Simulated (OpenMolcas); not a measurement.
**Tc⁴⁺ among point charges: CASSCF and CASPT2 levels and susceptibility**

Aim: the splitting of the states of Tc⁴⁺ in the field of 5 point charges, its lowest levels with spin-orbit coupling and its magnetic susceptibility.

The numbers are computed with OpenMolcas 26.06 (state-averaged CASSCF and CASPT2, spin-orbit coupling by RASSI with atomic mean-field integrals), except any that are marked as measured or tabulated.

## (1) What is computed

```
Species                           : Tc⁴⁺ (technetium, Z = 43, 39 electrons)
Basis                             : ANO-RCC-VDZP [6s5p3d1f], 43 functions
Scalar Hamiltonian                : DKH2, point nucleus
Inactive shells                   : 1s 2s 2p 3s 3p 3d 4s 4p
Active space                      : 3 electrons in 5 orbitals (4d)
Some configurations of this space : 4d³
Orbitals                          : optimised for each spin and parity, averaged over all roots
```

Outer shells as boxes (Hund's rule):

4d3
```
4d [↑ ][↑ ][↑ ][  ][  ]
```

The ion sits among 5 point charges of -1.5 e arranged as a trigonal bipyramid (D3h), 2.14 Å from the ion, with the axial distance 2.226 Å.

Each step is its own input file, run in one work folder so that later steps find the files of earlier ones. Labels, J, g values, rates, χT and fits are worked out afterwards by a script from the matrices that RASSI stores.

## (2) GATEWAY and SEWARD: basis and integrals

Contents of a.inp:

```
&GATEWAY
Coord
1

Tc 0.0 0.0 0.0
Basis=ANO-RCC-VDZP
Group=NoSym
NoMove
AngMom=0.0 0.0 0.0
AMFI
XField
5 Angstrom 0
2.140000 0.000000 0.000000 -1.500000
-1.070000 1.853294 0.000000 -1.500000
-1.070000 -1.853294 0.000000 -1.500000
0.000000 0.000000 2.225600 -1.500000
0.000000 0.000000 -2.225600 -1.500000
&SEWARD
```

Command:

```sh
$ OMP_NUM_THREADS=1 MOLCAS_MEM=1689 MOLCAS_PROJECT=a pymolcas a.inp > a.log
```

What it wrote:

```text
Basis set label: TC.ANO-RCC...6S5P3D1F.

      Electronic valence basis set:
      ------------------
      Associated Effective Charge  43.000000 au
      Associated Actual Charge     43.000000 au
      Nuclear Model: Point charge

      Shell  nPrim  nBasis  Cartesian Spherical Contaminant
         s      21       6        X
         p      18       5        X
         d      13       3                 X
         f       6       1                 X
                  Relativistic Douglas-Kroll-Hess integrals:
                    - DKH order of Hamiltonian: 2
                    - DKH order of Properties : 0
                  Atomic mean-field integrals
```

## (3) CASSCF: quartets, 10 roots

Contents of a.inp:

```
&RASSCF
FileOrb=start.orb
Symmetry=1
Spin=4
nActEl=3 0 0
Inactive=18
Ras2=5
CIRoot=10 10 1
SDav=10
CIMx=300
Iter=120 100
PrWF=0.3
OrbListing=Nothing
MaxOrb=0
>>> COPY $Project.JobIph JOB001
```

Command:

```sh
$ OMP_NUM_THREADS=1 MOLCAS_MEM=1689 MOLCAS_PROJECT=a pymolcas a.inp > a.log
```

start.orb holds the contracted functions of the basis, ordered by shell, or the orbitals of the step before.

What it wrote (excerpt; [...] marks lines left out):

```text
[...]
      Number of active orbitals                  5
[...]
      Spin quantum number                      1.5
[...]
      Active orbitals                            5
[...]
      Number of CSFs                            10
      Number of root(s) required                10
[...]
      Convergence after  7 iterations
[...]
      Natural orbitals and occupation numbers for root  1
      sym 1:  -0.000000   0.000000   1.000000   1.000000   1.000000
      Natural orbitals and occupation numbers for root  2
      sym 1:   0.000000   1.000000   1.000000   1.000000   0.000000
      Natural orbitals and occupation numbers for root  3
      sym 1:   1.000000   0.770593   0.770593   0.229407   0.229407
::    RASSCF root number  1 Total energy:  -4286.47807850
::    RASSCF root number  2 Total energy:  -4286.47807849
::    RASSCF root number  3 Total energy:  -4286.46661112
[...]
::    RASSCF root number  7 Total energy:  -4286.45710555
::    RASSCF root number  8 Total energy:  -4286.40556761
::    RASSCF root number  9 Total energy:  -4286.40556761
::    RASSCF root number 10 Total energy:  -4286.39770009
```

## (4) Reference wave functions, doublets, 40 roots

Contents of a.inp:

```
&RASSCF
FileOrb=start.orb
Symmetry=1
Spin=2
nActEl=3 0 0
Inactive=18
Ras2=5
CIRoot=40 40 1
SDav=40
CIMx=300
Iter=120 100
PrWF=0.3
OrbListing=Nothing
MaxOrb=0
>>> COPY $Project.JobIph JOB002
```

What it wrote (excerpt; [...] marks lines left out):

```text
[...]
      Number of active orbitals                  5
[...]
      Spin quantum number                      0.5
[...]
      Active orbitals                            5
[...]
      Number of CSFs                            40
      Number of root(s) required                40
[...]
      Convergence after  6 iterations
[...]
      Natural orbitals and occupation numbers for root  1
      sym 1:   0.550057   0.897835   0.099810   0.902518   0.549781
      Natural orbitals and occupation numbers for root  2
      sym 1:   0.549772   0.902518   0.099810   0.897835   0.550065
      Natural orbitals and occupation numbers for root  3
      sym 1:   0.150225   0.873714   0.118603   0.882001   0.975456
::    RASSCF root number  1 Total energy:  -4286.40661449
::    RASSCF root number  2 Total energy:  -4286.40661449
::    RASSCF root number  3 Total energy:  -4286.40478247
[...]
::    RASSCF root number 27 Total energy:  -4286.35588349
::    RASSCF root number 28 Total energy:  -4286.35588349
::    RASSCF root number 29 Total energy:  -4286.31810627
::    RASSCF root number 30 Total energy:  -4286.31810627
```

## (5) State interaction with spin-orbit coupling

Contents of a.inp:

```
&RASSI
NrOfJobIphs=2 10 40
1 2 3 4 5 6 7 8 9 10
1 2 3 4 5 6 7 8 9 10 11 12 13 14 15 16 17 18 19 20 21 22 23 24 25 26 27
28 29 30 31 32 33 34 35 36 37 38 39 40
IphNames
JOB001
JOB002
EJob
SpinOrbit
DIPRint=1.0
SOCoupling=1000.0
Subsets=2
Property=9
'ANGMOM' 1 'ANGMOM' 2 'ANGMOM' 3 'MLTPL  1' 1 'MLTPL  1' 2 'MLTPL  1' 3
'AMFI' 1 'AMFI' 2 'AMFI' 3
SOProperty=3
'ANGMOM' 1 'ANGMOM' 2 'ANGMOM' 3
```

What it wrote (excerpt; [...] marks lines left out):

```text
SPIN-FREE ENERGIES:
  (Shifted by EMIN (a.u.) =      -4286.4780784959)
 SF State       Relative EMIN(au)   Rel lowest level(eV)    D:o, cm**(-1)      L_eff
     1             0.0000000000        0.0000000000              0.0000         3.0
     2             0.0000000056        0.0000001513              0.0012         3.0
     3             0.0114673806        0.3120433214           2516.7991         3.0
     4             0.0114673821        0.3120433632           2516.7995         3.0
     5             0.0197806357        0.5382585187           4341.3477         3.0
     6             0.0198049671        0.5389206105           4346.6879         3.0
     7             0.0209729478        0.5707029825           4603.0300         3.0
    11             0.0714640104        1.9446347884          15684.5373         4.1
    12             0.0714640104        1.9446347884          15684.5373         4.1
     8             0.0725108862        1.9731217308          15914.3000         1.1
[...]
Eigenvalues of complex Hamiltonian:
   -----------------------------------
  (Shifted by EMIN (a.u.) =      -4286.4780784959)
 SO State       Relative EMIN(au)   Rel lowest level(eV)    D:o, cm**(-1)     J-value
     1            -0.0069958785        0.0000000000              0.0000         2.1
     2            -0.0069958785        0.0000000000              0.0000         2.1
     3            -0.0049537910        0.0555680331            448.1864         2.0
     4            -0.0049537910        0.0555680331            448.1864         2.0
     5            -0.0011725020        0.1584621479           1278.0834         2.1
     6            -0.0011725020        0.1584621479           1278.0834         2.1
     7             0.0037095125        0.2913085287           2349.5617         2.4
     8             0.0037095125        0.2913085287           2349.5617         2.4
     9             0.0056217628        0.3433435124           2769.2522         2.3
    10             0.0056217628        0.3433435124           2769.2522         2.3
    11             0.0102182446        0.4684201519           3778.0633         3.4
[...]
```

Time for these steps: 10 s (1 thread, shared host).

Spin-free states, with their symmetry labels:

```
state  degeneracy  E (cm-1)  free-ion L (%)
   4E           2         0         F (100)
   4E           2      2517          F (98)
  4A1           1      4341         F (100)
  4A2           1      4347         F (100)
  4A2           1      4603         F (100)
   2E           2     15685          G (87)
   4E           2     15914          P (98)
   2E           2     16087          G (84)
   2E           2     16216          G (81)
  2A1           1     16406          G (92)
  2A2           1     17552          G (95)
  2A1           1     17586          G (95)
  4A2           1     17641         P (100)
   2E           2     19674         H (100)
  2A2           1     19823          P (58)
   2E           2     21361          H (64)
   2E           2     21419          P (74)
   2E           2     21872          H (52)
  2A1           1     22846          H (95)
  2A2           1     22867          H (95)
   2E           2     22965          H (87)
  2A2           1     23642          H (59)
  2A1           1     24275          D (92)
   2E           2     24864          D (48)
```

With spin-orbit coupling:

```tsv
E (cm-1)	Degeneracy	Label	2S+1	g
0.0	2	E1/2	4	0.25 0.25 1.80
448.2	2	E3/2	4	0.00 0.00 2.11
1278	2	E1/2	4	0.00 0.00 6.05
2350	2	E1/2	4	0.00 0.00 9.92
2769	2	E1/2	4	2.68 2.68 2.74
3778	2	E1/2	4	1.18 4.58 4.58
3816	2	E3/2	4	0.00 0.00 3.24
4401	2	E3/2	4	0.00 0.00 1.03
4679	2	E1/2	4	0.00 0.00 7.55
5500	2	E1/2	4	0.03 0.03 4.37
6411	2	E1/2	4	0.03 0.03 8.04
6479	2	E3/2	4	0.00 0.00 5.59
6774	2	E1/2	4	1.87 6.12 6.12
7239	2	E3/2	4	0.00 0.00 11.95
16145	2	E1/2	4	1.97 1.97 3.17
16272	2	E1/2	2	0.00 0.00 6.01
16569	2	E1/2	4	0.47 0.81 0.81
16660	2	E3/2	4	0.00 0.00 4.16
16944	2	E3/2	2	0.00 0.00 3.16
17151	2	E1/2	2	0.02 0.02 5.76
17205	2	E1/2	2	1.47 1.90 1.90
17681	2	E3/2	2	0.00 0.00 9.62
17855	2	E1/2	4	0.00 0.00 7.98
17861	2	E3/2	2	0.00 0.00 2.96
```

The table of states holds 24 of 33 computed; the rest, higher up, is left out. Labels of spin-orbit levels are those of the rotation subgroup (D3 for D3h). Principal g values are given for doublets only; a zero marks a field direction without first-order Zeeman splitting.

Powder χT (cm³ K/mol): 0.11 at 2 K, 0.11 at 5 K, 0.12 at 10 K, 0.13 at 20 K, 0.16 at 50 K, 0.21 at 100 K, 0.26 at 150 K, 0.31 at 200 K, 0.36 at 250 K, 0.40 at 300 K.

Orbitals of the lowest block (energies include the constant potential of the surroundings):

```
shell     space  energy (hartree)  mean occupation  ⟨r²⟩ (bohr²)
   1s  inactive         -777.2803            2.000       0.00155
   2s  inactive         -113.7278            2.000        0.0262
   2p  inactive         -101.5950            6.000        0.0207
   3s  inactive          -20.9886            2.000         0.195
   3p  inactive          -16.8874            6.000         0.199
   3d  inactive          -10.2291           10.000         0.189
   4s  inactive           -3.1618            2.000          1.26
   4p  inactive           -1.8984            6.000          1.50
   4d      RAS2                              3.000          2.45
```

## (6) CASPT2: IPEA 0.25, imaginary shift 0.1 (closed shells correlated: 4s 4p)

Contents of a.inp:

```
>>> COPY JOB001 $Project.JobIph
&CASPT2
Multistate=10 1 2 3 4 5 6 7 8 9 10
NoMult
Frozen=14
IPEA=0.25
Imaginary=0.1
MaxIter=60
WThr=0.0 0.3 0.05
PrWF=0.5
NoMix
>>> COPY JOB002 $Project.JobIph
&CASPT2
Multistate=40 1 2 3 4 5 6 7 8 9 10 11 12 13 14 15 16 17 18 19 20 21 22
23 24 25 26 27 28 29 30 31 32 33 34 35 36 37 38 39 40
NoMult
Frozen=14
IPEA=0.25
Imaginary=0.1
MaxIter=60
WThr=0.0 0.3 0.05
PrWF=0.5
NoMix
```

Command:

```sh
$ OMP_NUM_THREADS=1 MOLCAS_MEM=1689 MOLCAS_PROJECT=a pymolcas a.inp > a.log
```

What it wrote:

```text
Orbital specifications:
      -----------------------

      Symmetry species                           1
                                                 a
      Frozen orbitals                           14
      Inactive orbitals                          4
      Active orbitals                            5
      Secondary orbitals                        20
      Deleted orbitals                           0
      Number of basis functions                 43
Type of calculation                        SS-CASPT2
      Fock operator                              state-specific
      IPEA shift                                 0.25
      Real shift                                 0.00
      Imaginary shift                            0.10
      The input orbitals will be transformed to quasi-canonical
Reference energy:       -4286.4780784959
      E2 (Non-variational):      -0.1875630368
      Shift correction:          -0.0000926684
      E2 (Variational):          -0.1876557052
      Total energy:           -4286.6657342011
      Residual norm:              0.0000000303
      Reference weight:           0.96113
      Contributions to the CASPT2 correlation energy
      Active & Virtual Only:         -0.0128487668
      One Inactive Excited:          -0.0864279171
      Two Inactive Excited:          -0.0882863530
Reference energy:       -4286.4780784903
      E2 (Non-variational):      -0.1866959856
      Shift correction:          -0.0000908445
      E2 (Variational):          -0.1867868300
      Total energy:           -4286.6648653203
      Residual norm:              0.0000000280
      Reference weight:           0.96154
      Contributions to the CASPT2 correlation energy
      Active & Virtual Only:         -0.0126187706
      One Inactive Excited:          -0.0858114753
      Two Inactive Excited:          -0.0882657397
::    CASPT2 Root  1     Total energy:  -4286.66573420
::    CASPT2 Root  2     Total energy:  -4286.66486532
::    CASPT2 Root  3     Total energy:  -4286.65573367
::    CASPT2 Root  4     Total energy:  -4286.65573376
::    CASPT2 Root  5     Total energy:  -4286.64764457
::    CASPT2 Root  6     Total energy:  -4286.64763393
::    CASPT2 Root  7     Total energy:  -4286.64552477
::    CASPT2 Root  8     Total energy:  -4286.60427787
::    CASPT2 Root  9     Total energy:  -4286.60427770
::    CASPT2 Root 10     Total energy:  -4286.59580567
Orbital specifications:
      -----------------------

      Symmetry species                           1
                                                 a
      Frozen orbitals                           14
      Inactive orbitals                          4
      Active orbitals                            5
      Secondary orbitals                        20
      Deleted orbitals                           0
      Number of basis functions                 43
Type of calculation                        SS-CASPT2
      Fock operator                              state-specific
      IPEA shift                                 0.25
      Real shift                                 0.00
      Imaginary shift                            0.10
      The input orbitals will be transformed to quasi-canonical
Reference energy:       -4286.4066144855
      E2 (Non-variational):      -0.1946995370
      Shift correction:          -0.0001089090
      E2 (Variational):          -0.1948084460
      Total energy:           -4286.6014229315
      Residual norm:              0.0000000225
      Reference weight:           0.95844
      Contributions to the CASPT2 correlation energy
      Active & Virtual Only:         -0.0147661410
      One Inactive Excited:          -0.0906479813
      Two Inactive Excited:          -0.0892854147
Reference energy:       -4286.4066144855
      E2 (Non-variational):      -0.1947397535
      Shift correction:          -0.0001088269
      E2 (Variational):          -0.1948485803
      Total energy:           -4286.6014630658
      Residual norm:              0.0000000221
      Reference weight:           0.95842
      Contributions to the CASPT2 correlation energy
      Active & Virtual Only:         -0.0147634730
      One Inactive Excited:          -0.0906721154
      Two Inactive Excited:          -0.0893041650
::    CASPT2 Root  1     Total energy:  -4286.60142293
::    CASPT2 Root  2     Total energy:  -4286.60146307
::    CASPT2 Root  3     Total energy:  -4286.59928581
::    CASPT2 Root  4     Total energy:  -4286.59932405
::    CASPT2 Root  5     Total energy:  -4286.59887476
::    CASPT2 Root  6     Total energy:  -4286.59887605
::    CASPT2 Root  7     Total energy:  -4286.59923938
::    CASPT2 Root  8     Total energy:  -4286.59413827
::    CASPT2 Root  9     Total energy:  -4286.59402093
::    CASPT2 Root 10     Total energy:  -4286.58190306
::    CASPT2 Root 11     Total energy:  -4286.58190323
::    CASPT2 Root 12     Total energy:  -4286.58521993
::    CASPT2 Root 13     Total energy:  -4286.57762680
::    CASPT2 Root 14     Total energy:  -4286.57783943
::    CASPT2 Root 15     Total energy:  -4286.58139761
::    CASPT2 Root 16     Total energy:  -4286.58139838
::    CASPT2 Root 17     Total energy:  -4286.57581892
::    CASPT2 Root 18     Total energy:  -4286.57581823
::    CASPT2 Root 19     Total energy:  -4286.56757361
::    CASPT2 Root 20     Total energy:  -4286.56751229
::    CASPT2 Root 21     Total energy:  -4286.56602494
::    CASPT2 Root 22     Total energy:  -4286.56592057
::    CASPT2 Root 23     Total energy:  -4286.56674415
::    CASPT2 Root 24     Total energy:  -4286.56939555
::    CASPT2 Root 25     Total energy:  -4286.56311654
::    CASPT2 Root 26     Total energy:  -4286.56311850
::    CASPT2 Root 27     Total energy:  -4286.55120926
::    CASPT2 Root 28     Total energy:  -4286.55120042
::    CASPT2 Root 29     Total energy:  -4286.52405256
::    CASPT2 Root 30     Total energy:  -4286.52396416
```

This run took 4.8 s in all on 1 thread, shared host.

SS-CASPT2: lowest energy less the reference's lowest, -0.1872 hartree; reference weights 0.952 to 0.962.

States without spin-orbit coupling:

```
state  degeneracy  E (cm-1)  free-ion L (%)
   4E           2         0         F (100)
   4E           2      2100          F (98)
  4A1           1      3875         F (100)
  4A2           1      3877         F (100)
  4A2           1      4340         F (100)
   4E           2     13393          P (98)
   2E           2     14015          G (87)
   2E           2     14484          G (84)
  2A1           1     14499          G (92)
   2E           2     14578          G (81)
  4A2           1     15252         P (100)
  2A2           1     15618          G (95)
  2A1           1     15644          G (95)
  2A2           1     17575          P (58)
   2E           2     18303         H (100)
   2E           2     18414          P (74)
   2E           2     19219          H (64)
   2E           2     19639          H (52)
  2A1           1     21049          D (92)
  2A1           1     21448          H (95)
  2A2           1     21462          H (95)
  2A2           1     21630          H (59)
   2E           2     21800          H (87)
   2E           2     22426          D (48)
```

With spin-orbit coupling:

| E (cm-1) | Degeneracy | Label | 2S+1 | g |
| --- | --- | --- | --- | --- |
| 0 | 2 | E1/2 | 4 | 0.32 0.32 1.74 |
| 420 | 2 | E3/2 | 4 | 0.00 0.00 2.14 |
| 1270 | 2 | E1/2 | 4 | 0.00 0.00 6.06 |
| 2380 | 2 | E1/2 | 4 | 0.00 0.00 9.90 |
| 2440 | 2 | E1/2 | 4 | 2.78 2.78 2.79 |
| 3440 | 2 | E1/2 | 4 | 1.06 4.57 4.57 |
| 3460 | 2 | E3/2 | 4 | 0.00 0.00 2.84 |
| 4060 | 2 | E3/2 | 4 | 0.00 0.00 1.37 |
| 4320 | 2 | E1/2 | 4 | 0.00 0.00 7.42 |
| 5130 | 2 | E1/2 | 4 | 0.01 0.01 4.48 |
| 6000 | 2 | E1/2 | 4 | 0.01 0.01 8.05 |
| 6230 | 2 | E3/2 | 4 | 0.00 0.00 5.61 |
| 6510 | 2 | E1/2 | 4 | 1.88 6.06 6.06 |
| 6800 | 2 | E3/2 | 4 | 0.00 0.00 11.94 |
| 13750 | 2 | E1/2 | 4 | 2.42 2.42 3.09 |
| 14130 | 2 | E1/2 | 4 | 0.76 1.82 1.82 |
| 14360 | 2 | E3/2 | 4 | 0.00 0.00 4.20 |
| 14670 | 2 | E1/2 | 2 | 0.00 0.00 6.02 |
| 15290 | 2 | E3/2 | 2 | 0.00 0.00 3.40 |
| 15390 | 2 | E1/2 | 2 | 1.43 2.16 2.16 |
| 15400 | 2 | E1/2 | 4 | 0.00 0.00 7.98 |
| 15580 | 2 | E1/2 | 2 | 0.02 0.02 5.69 |
| 16070 | 2 | E3/2 | 2 | 0.00 0.00 3.09 |
| 16160 | 2 | E3/2 | 2 | 0.00 0.00 9.68 |

Powder χT (cm³ K/mol): 0.10 at 2 K, 0.11 at 5 K, 0.11 at 10 K, 0.12 at 20 K, 0.15 at 50 K, 0.20 at 100 K, 0.25 at 150 K, 0.29 at 200 K, 0.34 at 250 K, 0.38 at 300 K.

## (7) The methods side by side

A. CASSCF
B. SS-CASPT2, IPEA 0.25, imaginary shift 0.1 (closed shells correlated: 4s 4p)

```
method  ground state  first state of that spin (cm-1)  first gap with spin-orbit (cm-1)  χT at 300 K
     A            4E                          4E 2517                             448.2         0.40
     B            4E                          4E 2100                             422.5         0.38
```

## (8) Outcome

| quantity | value |
| --- | --- |
| method | SS-CASPT2, IPEA 0.25, imaginary shift 0.1 (closed shells correlated: 4s 4p) |
| spin-free ground state | 4E, 2-fold in its orbital part |
| first state of the same spin within the active space | 4E at 2100 cm⁻¹ |
| lowest level | 2-fold E1/2, g = 0.32, 0.32, 1.74 |
| next level | 422.5 cm⁻¹ |
| χT at 300 K | 0.38 cm³ K/mol |
| effective moment at 300 K | 1.74 μB |

Cost by method:

```
                                              method  time of its own steps  time with the reference
                                           A. CASSCF                   10 s                     10 s
B. SS-CASPT2, IPEA 0.25, imaginary shift 0.1, +4s 4p                  4.8 s                     15 s
```

Times are of one thread on a shared host.

The spin-free ground state (4E) comes to 100 % from free-ion F terms and keeps the highest spin of the shell. χT at 300 K is 0.38, against 1.88 cm³ K/mol for the spin alone, so spin-orbit coupling lowers it. CASPT2 does not keep the components of a term degenerate, and the means are used. The field of point charges can differ much from that of real complexes. Point charges carry no covalency, so the field is a model and not that of real ligands.
